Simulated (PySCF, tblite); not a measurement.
# Ge₂H₅F₂+, a cluster model of a defect (Ge site with back bonds F, [H], [H]): infrared bands, NMR shifts, spin-spin couplings and electronic excitations, part 2 of 2

tblite 0.8.0 and PySCF 2.14.0. Atoms count from 0, parts from 1.

## Step 8: Nuclear shieldings: B97-D/cc-pVDZ

The job: settings as JSON, then the geometry in Å.

```
{"job": {"kind": "nmr", "xc": "B97-D", "basis": "cc-pVDZ", "pop": false, "scf": {"guess": "sap"}}, "charge": 1, "multiplicity": 1}
Ge    -0.778897    -1.037165     0.891194
F      0.819010    -1.092251     1.513464
H     -1.620700     0.014093     1.594691
H     -1.225554    -2.396815     0.373548
H     -0.385328    -0.291214    -0.603615
Ge     0.707954     0.976226    -0.985986
F      0.340485     1.967255     0.365428
H      0.045938     1.491591    -2.256036
H      2.072462     0.320676    -0.855000
```

Method: GIAO B97-D/cc-pVDZ NMR shielding, non-relativistic, gas phase.

Standard output:

```text
final grid: 76144 points
cycle   1  E = -4358.2207134980  dE = -1.020e-01  |g| = 6.694e-01  |ddm| = 3.820e+00
cycle   2  E = -4358.1401084996  dE =  8.060e-02  |g| = 9.518e-01  |ddm| = 2.989e+00
cycle   3  E = -4358.3348602565  dE = -1.948e-01  |g| = 2.492e-01  |ddm| = 1.776e+00
cycle   4  E = -4358.3468283651  dE = -1.197e-02  |g| = 5.073e-02  |ddm| = 5.453e-01
cycle   5  E = -4358.3475240010  dE = -6.956e-04  |g| = 6.953e-03  |ddm| = 1.404e-01
cycle   6  E = -4358.3475362335  dE = -1.223e-05  |g| = 1.238e-03  |ddm| = 2.449e-02
cycle   7  E = -4358.3475366726  dE = -4.391e-07  |g| = 5.077e-04  |ddm| = 5.277e-03
cycle   8  E = -4358.3475367096  dE = -3.697e-08  |g| = 2.502e-04  |ddm| = 1.009e-03
cycle   9  E = -4358.3475367212  dE = -1.168e-08  |g| = 2.778e-05  |ddm| = 4.077e-04
cycle  10  E = -4358.3475367214  dE = -1.783e-10  |g| = 3.664e-06  |ddm| = 6.378e-05
converged SCF energy = -4358.3475367214

GIAO shielding tensors (ppm)
atom      isotropic    diamagn.    paramagn.     s11        s22        s33       span
  0 Ge    1425.341    2756.091   -1330.750   1326.810   1420.629   1528.585    201.775
  1 F      327.568     467.912    -140.344    234.138    319.868    428.698    194.560
  2 H       24.304      26.998      -2.694     18.250     20.068     34.594     16.344
  3 H       24.134      26.205      -2.071     18.356     18.737     35.309     16.953
  4 H       26.909      34.753      -7.844     18.703     25.567     36.456     17.752
  5 Ge    1424.821    2756.088   -1331.267   1325.631   1420.250   1528.582    202.952
  6 F      327.175     467.897    -140.722    233.212    319.909    428.404    195.192
  7 H       24.136      26.215      -2.079     18.358     18.741     35.309     16.951
  8 H       24.305      27.005      -2.700     18.248     20.071     34.596     16.348
```

Run time: 20 s. Hardware: 1 thread of Intel Xeon Platinum 8375C at 2.90GHz, shared host; peak memory 0.58 GiB.

In short: σ Ge0 1425, F1 327.4, H3 24.14, H2 24.30 ppm (means over like atoms).

## Step 9: Ultraviolet spectrum: PBE/def2-SVP

Same as in step 8 but for these lines:

```diff
@@ -1,2 +1,2 @@
-{"job": {"kind": "nmr", "xc": "B97-D", "basis": "cc-pVDZ", "pop": false, "scf": {"guess": "sap"}}, "charge": 1, "multiplicity": 1}
+{"job": {"kind": "uv", "xc": "PBE", "basis": {"default": "ma-def2-SVP", "F": "def2-SVP", "Ge": "def2-SVP", "H": "def2-SVP"}, "nstates": 1, "ntriplets": 4, "tda": true, "scf": {"damp": 0.9, "max_cycle": 81}}, "charge": 1, "multiplicity": 1}
 Ge    -0.778897    -1.037165     0.891194
```

Level: TDA PBE/ma-def2-SVP F:def2-SVP Ge:def2-SVP H:def2-SVP, vertical, gas phase, core orbitals frozen in the response.

Standard output:

```text
damping 0.90 in the first 6 cycles
final grid: 76144 points
cycle   1  E = -4354.7128868280  dE = -6.765e-01  |g| = 1.163e+00  |ddm| = 2.873e+00
cycle   2  E = -4354.8089750967  dE = -9.609e-02  |g| = 8.511e-01  |ddm| = 2.321e-01
cycle   3  E = -4354.8628653166  dE = -5.389e-02  |g| = 6.172e-01  |ddm| = 1.835e-01
cycle   4  E = -4354.8922503871  dE = -2.939e-02  |g| = 4.451e-01  |ddm| = 1.418e-01
cycle   5  E = -4354.9079416923  dE = -1.569e-02  |g| = 3.207e-01  |ddm| = 1.077e-01
cycle   6  E = -4354.8426546384  dE =  6.529e-02  |g| = 7.116e-01  |ddm| = 9.164e-01
cycle   7  E = -4354.6106144308  dE =  2.320e-01  |g| = 1.384e+00  |ddm| = 1.602e+00
cycle   8  E = -4354.9250761416  dE = -3.145e-01  |g| = 8.094e-02  |ddm| = 1.000e+00
cycle   9  E = -4354.9257998798  dE = -7.237e-04  |g| = 4.119e-02  |ddm| = 1.023e-01
cycle  10  E = -4354.9260400689  dE = -2.402e-04  |g| = 8.878e-03  |ddm| = 3.850e-02
cycle  11  E = -4354.9260571639  dE = -1.710e-05  |g| = 1.301e-03  |ddm| = 9.035e-03
cycle  12  E = -4354.9260575570  dE = -3.931e-07  |g| = 2.526e-04  |ddm| = 1.507e-03
cycle  13  E = -4354.9260575716  dE = -1.460e-08  |g| = 9.564e-05  |ddm| = 3.022e-04
cycle  14  E = -4354.9260575732  dE = -1.574e-09  |g| = 1.798e-05  |ddm| = 8.874e-05
cycle  15  E = -4354.9260575732  dE = -4.275e-11  |g| = 5.125e-06  |ddm| = 2.227e-05
converged SCF energy = -4354.9260575732

Static polarisability (au): isotropic 53.823, principal 44.772 47.010 69.685

Singlet excitations
state   eV       nm        f      main configurations
  1   5.3474    231.9   0.00411   H->L 0.98

Triplet excitations (Tamm-Dancoff, eV): 5.0494 5.0754 5.2496 6.0077
```

It took 17 s on 1 thread of Intel Xeon Platinum 8375C at 2.90GHz, shared host; peak memory 0.49 GiB.

Despite heavy damping, the SCF converged in 15 cycles.

In short: HOMO -13.76 eV, LUMO -8.55 eV; lowest singlet 5.35 eV.

## Step 10: Run by run: NMR shifts

Isotropic shieldings (ppm), means over like atoms, with basis size and wall time:

```tsv
run	H3	H2	H4	Ge0	F1	functions	time
PBE0/pcSseg-1	24.17	24.29	27.39	1250	351.1	141	24 s
B97-D/cc-pVDZ	24.14	24.30	26.91	1425	327.4	107	20 s
```

## Step 11: Run by run: electronic excitations

Excitations and ground-state properties, with basis size and wall time:

```tsv
run	lowest singlet (eV)	brightest (eV)	f	gap (eV)	α (Å³)	functions	time
PBE0/def2-SVPD	6.42	7.12	0.386	7.72	8.46	162	2.4 min
PBE/def2-SVP	5.35	5.35	0.004	5.22	7.98	117	17 s
```

## Step 12: Results

The summary covers parts 1 to 2.

```
                                                                  quantity                        value
                                 strongest single infrared mode (GFN2-xTB)                     404 cm⁻¹
                                                               point group                           C2
                                      rotational constants (main isotopes)         5.13, 1.04, 1.02 GHz
    ¹H shifts against TMS (PBE0/pcSseg-1, means over atoms taken as alike)         7.10, 6.97, 3.88 ppm
⁷³Ge shifts against GeMe4 (PBE0/pcSseg-1, means over atoms taken as alike)                       81 ppm
 ¹⁹F shifts against CFCl3 (PBE0/pcSseg-1, means over atoms taken as alike)                   -173.9 ppm
                      largest coupling of the table (B3LYP/pcSseg-1+pcJ-1)       ²J(H,H) H2–H3, 93.9 Hz
                                           lowest singlet (PBE0/def2-SVPD)  6.42 eV (193 nm), f = 0.009
                                  brightest single state of those computed  state 3, 7.12 eV, f = 0.386
                                                            lowest triplet                      5.78 eV
                                         vertical ionisation energy (ΔSCF)                     17.56 eV
                                         vertical electron affinity (ΔSCF)                      5.91 eV
                                             range of the shielding of Ge0             1250 to 1425 ppm
                                               range of the lowest singlet              5.35 to 6.42 eV
```

What this shows: No mode is imaginary at GFN2-xTB; the softest lies at 37 cm⁻¹. The optimisation took 10 steps and gained 0.231 eV; among the close pairs (by a distance rule), Ge0–H4 changed most, from 1.813 to 1.716 Å (PBE0/def2-SVP). At PBE0/pcSseg-1: The widest tensor belongs to Ge0, Ge5: span 319 ppm, with a paramagnetic part of -1507 ppm. Of the pairs tabulated at B3LYP/pcSseg-1+pcJ-1, H2–H3 (mean over like pairs) couples most strongly (93.9 Hz; Fermi contact 99.3 Hz). Density functionals describe couplings to fluorine poorly, F–F couplings above all, so those rows are rough. The lowest singlet, at 6.42 eV, is HOMO−1→LUMO 0.70, HOMO→LUMO 0.27 and is weak; of the 6 states computed, the strongest absorption comes from state 3 at 7.12 eV. The lowest triplet lies 0.63 eV below the lowest singlet (triplets in Tamm-Dancoff, singlets in full TDDFT). ΔSCF puts the ionisation energy at 17.56 eV, 2.05 eV above −ε(HOMO). In ppm, Ge0 (with its like atoms) moves most: its shielding spreads over 175 ppm, from 1250 (PBE0/pcSseg-1) to 1425 (B97-D/cc-pVDZ). The lowest singlet runs from 5.35 eV (PBE/def2-SVP) to 6.42 eV (PBE0/def2-SVPD), while the orbital gap spans 5.22 to 7.72 eV. The lowest state need not be the same one in every run. The runs solved for a few states only, so the brightest column depends on that window. Spin-orbit coupling is left out, which matters for shieldings and couplings at and beside the heavy atoms.
